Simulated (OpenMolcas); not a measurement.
# Fe²⁺ with 5 ligands (fluoride): CASSCF and CASPT2 levels and susceptibility, part 2 of 2

Aim: the ligand-field states of Fe²⁺ in this surrounding, its lowest levels with spin-orbit coupling and its magnetic susceptibility.

OpenMolcas 26.06; ANO-RCC-VDZP, DKH2, active space 6 electrons in 5 orbitals (3d), orbitals: per spin and parity. Surroundings: 5 ligands (fluoride, oxide on the axis) in square pyramid coordination (C4v) at 2.1 Å, the axial distance 2.167 Å. A charge of +0.8 e stands 2.4 Å behind each ligand. Ligand basis ANO-RCC-VDZP. Earlier steps stand in the parts before.

**7. CASPT2: IPEA 0.25, imaginary shift 0.1 (closed shells correlated: 3s 3p of the metal, with ligand shells; the Frozen line counts the rest)**

Contents of a.inp:

```
>>> COPY JOB001 $Project.JobIph
&CASPT2
Multistate=5 1 2 3 4 5
NoMult
Frozen=10
IPEA=0.25
Imaginary=0.1
MaxIter=60
WThr=0.0 0.3 0.05
PrWF=0.5
NoMix
>>> COPY JOB002 $Project.JobIph
&CASPT2
Multistate=45 1 2 3 4 5 6 7 8 9 10 11 12 13 14 15 16 17 18 19 20 21 22
23 24 25 26 27 28 29 30 31 32 33 34 35 36 37 38 39 40 41 42 43 44 45
NoMult
Frozen=10
IPEA=0.25
Imaginary=0.1
MaxIter=60
WThr=0.0 0.3 0.05
PrWF=0.5
NoMix
>>> COPY JOB003 $Project.JobIph
&CASPT2
Multistate=50 1 2 3 4 5 6 7 8 9 10 11 12 13 14 15 16 17 18 19 20 21 22
23 24 25 26 27 28 29 30 31 32 33 34 35 36 37 38 39 40 41 42 43 44 45 46
47 48 49 50
NoMult
Frozen=10
IPEA=0.25
Imaginary=0.1
MaxIter=60
WThr=0.0 0.3 0.05
PrWF=0.5
NoMix
```

Started as:

```console
$ OMP_NUM_THREADS=1 MOLCAS_MEM=2457 MOLCAS_PROJECT=a pymolcas a.inp > a.log
```

Standard output, shortened:

```text
[...]
      Active orbitals                            5
[...]
      E2 (Variational):          -1.4963793904
      Total energy:           -1747.2202801231
[...]
::    CASPT2 Root  1     Total energy:  -1747.22028012
::    CASPT2 Root  2     Total energy:  -1747.22026792
[...]
::    CASPT2 Root 27     Total energy:  -1747.04453507
::    CASPT2 Root 28     Total energy:  -1747.03782013
::    CASPT2 Root 29     Total energy:  -1747.02803208
::    CASPT2 Root 30     Total energy:  -1747.02803208
```

Time for this run: 6.2 min (1 thread of Arm Neoverse V2, shared host).

SS-CASPT2: lowest energy less the reference's lowest, -1.4964 hartree; reference weights 0.692 to 0.722.

Spin-free states:

```csv
state,degeneracy,E (cm-1),free-ion L (%)
quintet,2,0,D (100)
quintet,1,329,D (100)
quintet,1,2495,D (100)
quintet,1,7688,D (100)
triplet,2,15839,H (62)
triplet,1,17357,H (79)
triplet,1,17383,H (76)
triplet,1,17525,H (52)
triplet,2,19013,H (83)
triplet,1,19852,P (59)
triplet,1,20459,G (59)
triplet,2,20468,H (69)
triplet,2,20470,P (40)
triplet,1,21411,H (96)
triplet,1,21482,H (83)
triplet,2,22787,G (64)
triplet,2,23198,F (41)
singlet,1,23422,G (49)
triplet,1,23718,F (65)
triplet,1,23844,F (87)
singlet,2,24806,I (64)
triplet,1,24921,G (98)
triplet,2,26137,F (57)
singlet,1,26939,I (95)
```

With spin-orbit coupling:

```json
{"E (cm-1)": "0", "Degeneracy": "2", "2S+1": "5", "g": "0.00 0.00 8.78"}
{"E (cm-1)": "17", "Degeneracy": "1", "2S+1": "5", "g": ""}
{"E (cm-1)": "120", "Degeneracy": "1", "2S+1": "5", "g": ""}
{"E (cm-1)": "160", "Degeneracy": "2", "2S+1": "5", "g": "0.00 0.00 0.52"}
{"E (cm-1)": "230", "Degeneracy": "1", "2S+1": "5", "g": ""}
{"E (cm-1)": "300", "Degeneracy": "1", "2S+1": "5", "g": ""}
{"E (cm-1)": "450", "Degeneracy": "2", "2S+1": "5", "g": "0.00 0.00 5.87"}
{"E (cm-1)": "610", "Degeneracy": "1", "2S+1": "5", "g": ""}
{"E (cm-1)": "630", "Degeneracy": "1", "2S+1": "5", "g": ""}
{"E (cm-1)": "690", "Degeneracy": "2", "2S+1": "5", "g": "0.00 0.00 3.82"}
{"E (cm-1)": "710", "Degeneracy": "1", "2S+1": "5", "g": ""}
{"E (cm-1)": "2790", "Degeneracy": "1", "2S+1": "5", "g": ""}
{"E (cm-1)": "2790", "Degeneracy": "1", "2S+1": "5", "g": ""}
{"E (cm-1)": "2820", "Degeneracy": "2", "2S+1": "5", "g": "0.00 0.00 4.00"}
{"E (cm-1)": "2830", "Degeneracy": "1", "2S+1": "5", "g": ""}
{"E (cm-1)": "7960", "Degeneracy": "1", "2S+1": "5", "g": ""}
{"E (cm-1)": "7960", "Degeneracy": "2", "2S+1": "5", "g": "0.00 0.00 3.78"}
{"E (cm-1)": "7970", "Degeneracy": "2", "2S+1": "5", "g": "0.00 0.00 7.56"}
{"E (cm-1)": "15850", "Degeneracy": "1", "2S+1": "3", "g": ""}
{"E (cm-1)": "15890", "Degeneracy": "1", "2S+1": "3", "g": ""}
{"E (cm-1)": "16050", "Degeneracy": "2", "2S+1": "3", "g": "0.00 0.00 3.74"}
{"E (cm-1)": "16140", "Degeneracy": "1", "2S+1": "3", "g": ""}
{"E (cm-1)": "16320", "Degeneracy": "1", "2S+1": "3", "g": ""}
{"E (cm-1)": "17560", "Degeneracy": "1", "2S+1": "3", "g": ""}
```

Powder χT (cm³ K/mol): 2.62 at 2 K, 2.92 at 5 K, 3.25 at 10 K, 3.51 at 20 K, 3.87 at 50 K, 4.16 at 100 K, 4.24 at 150 K, 4.25 at 200 K, 4.23 at 250 K, 4.20 at 300 K.

**8. CASPT2: IPEA 0.25, real shift 0.3 (closed shells correlated: 3s 3p of the metal, with ligand shells; the Frozen line counts the rest)**

Changes to a.inp since step 7:

```diff
@@ -6,3 +6,3 @@
 IPEA=0.25
-Imaginary=0.1
+Shift=0.3
 MaxIter=60
@@ -18,3 +18,3 @@
 IPEA=0.25
-Imaginary=0.1
+Shift=0.3
 MaxIter=60
@@ -31,3 +31,3 @@
 IPEA=0.25
-Imaginary=0.1
+Shift=0.3
 MaxIter=60
```

Standard output, shortened:

```text
[...]
      Active orbitals                            5
[...]
      E2 (Variational):          -1.4868390222
      Total energy:           -1747.2107397548
[...]
::    CASPT2 Root  1     Total energy:  -1747.21073975
::    CASPT2 Root  2     Total energy:  -1747.21072811
[...]
::    CASPT2 Root 27     Total energy:  -1747.03441100
::    CASPT2 Root 28     Total energy:  -1747.02842476
::    CASPT2 Root 29     Total energy:  -1747.01812723
::    CASPT2 Root 30     Total energy:  -1747.01812723
```

This run took 5.2 min in all on 1 thread of Arm Neoverse V2, shared host.

SS-CASPT2: lowest energy less the reference's lowest, -1.4868 hartree; reference weights 0.742 to 0.758.

States without spin-orbit coupling:

```
  state  degeneracy  E (cm-1)  free-ion L (%)
quintet           2         0         D (100)
quintet           1       364         D (100)
quintet           1      2458         D (100)
quintet           1      7717         D (100)
triplet           2     15809          H (62)
triplet           1     17378          H (79)
triplet           1     17417          H (76)
triplet           1     17573          H (52)
triplet           2     19035          H (83)
triplet           1     19923          P (59)
triplet           2     20464          H (69)
triplet           2     20503          P (40)
triplet           1     20576          G (59)
triplet           1     21424          H (96)
triplet           1     21533          H (83)
triplet           2     22839          G (64)
triplet           2     23282          F (41)
singlet           1     23368          G (49)
triplet           1     23811          F (65)
triplet           1     23859          F (87)
singlet           2     24804          I (64)
triplet           1     24964          G (98)
triplet           2     26100          F (57)
singlet           1     27072          I (95)
```

With spin-orbit coupling:

| E (cm-1) | Degeneracy | 2S+1 | g |
| --- | --- | --- | --- |
| 0 | 2 | 5 | 0.00 0.00 8.89 |
| 19 | 1 | 5 |  |
| 120 | 1 | 5 |  |
| 160 | 2 | 5 | 0.00 0.00 0.68 |
| 230 | 1 | 5 |  |
| 310 | 1 | 5 |  |
| 450 | 2 | 5 | 0.00 0.00 5.88 |
| 640 | 1 | 5 |  |
| 650 | 1 | 5 |  |
| 720 | 2 | 5 | 0.00 0.00 3.87 |
| 740 | 1 | 5 |  |
| 2750 | 1 | 5 |  |
| 2750 | 1 | 5 |  |
| 2780 | 2 | 5 | 0.00 0.00 4.00 |
| 2790 | 1 | 5 |  |
| 7980 | 1 | 5 |  |
| 7990 | 2 | 5 | 0.00 0.00 3.78 |
| 7990 | 2 | 5 | 0.00 0.00 7.56 |
| 15820 | 1 | 3 |  |
| 15860 | 1 | 3 |  |
| 16020 | 2 | 3 | 0.00 0.00 3.74 |
| 16110 | 1 | 3 |  |
| 16290 | 1 | 3 |  |
| 17600 | 1 | 3 |  |

Powder χT (cm³ K/mol): 2.65 at 2 K, 2.92 at 5 K, 3.24 at 10 K, 3.52 at 20 K, 3.88 at 50 K, 4.16 at 100 K, 4.24 at 150 K, 4.24 at 200 K, 4.22 at 250 K, 4.19 at 300 K.

**9. The methods side by side**

A. CASSCF
B. SS-CASPT2, IPEA 0.25, imaginary shift 0.1 (closed shells correlated: 3s 3p of the metal, with ligand shells; the Frozen line counts the rest)
C. SS-CASPT2, IPEA 0.25, real shift 0.3 (closed shells correlated: 3s 3p of the metal, with ligand shells; the Frozen line counts the rest)

| method | ground state | first state of that spin (cm-1) | first gap with spin-orbit (cm-1) | χT at 300 K |
| --- | --- | --- | --- | --- |
| A | quintet | quintet 434.9 | 21.8 | 4.21 |
| B | quintet | quintet 329.3 | 17.1 | 4.20 |
| C | quintet | quintet 364.5 | 19.1 | 4.19 |

**10. Outcome**

This closing draws on all 2 parts.

| quantity | value |
| --- | --- |
| method | SS-CASPT2, IPEA 0.25, imaginary shift 0.1 (closed shells correlated: 3s 3p of the metal, with ligand shells; the Frozen line counts the rest) |
| spin-free ground state | quintet, 2-fold in its orbital part |
| first state of the same spin within the active space | quintet at 329 cm⁻¹ |
| lowest level | 2-fold, g = 0.00, 0.00, 8.78 |
| next level | 17.1 cm⁻¹ |
| χT at 300 K | 4.20 cm³ K/mol |
| effective moment at 300 K | 5.79 μB |

Cost by method:

```csv
method,time of its own steps,time with the reference
A. CASSCF,48 s,48 s
"B. SS-CASPT2, IPEA 0.25, imaginary shift 0.1, +3s 3p",6.2 min,7 min
"C. SS-CASPT2, IPEA 0.25, real shift 0.3, +3s 3p",5.2 min,6 min
```

Times are of one thread on a shared host.

What this shows: The spin-free ground state (quintet) comes to 100 % from free-ion D terms and keeps the highest spin of the shell. χT at 300 K is 4.20, against 3.01 cm³ K/mol for the spin alone, so orbital moment adds to it. An active space of the d shell alone favours high spin; real ions in strong fields can be low spin. With metal d orbitals alone active, the gaps between spin states are rough; where two lie within a few thousand cm-1, their order is open. With one d shell, CASPT2 may overshoot the field of a late 3d ion.
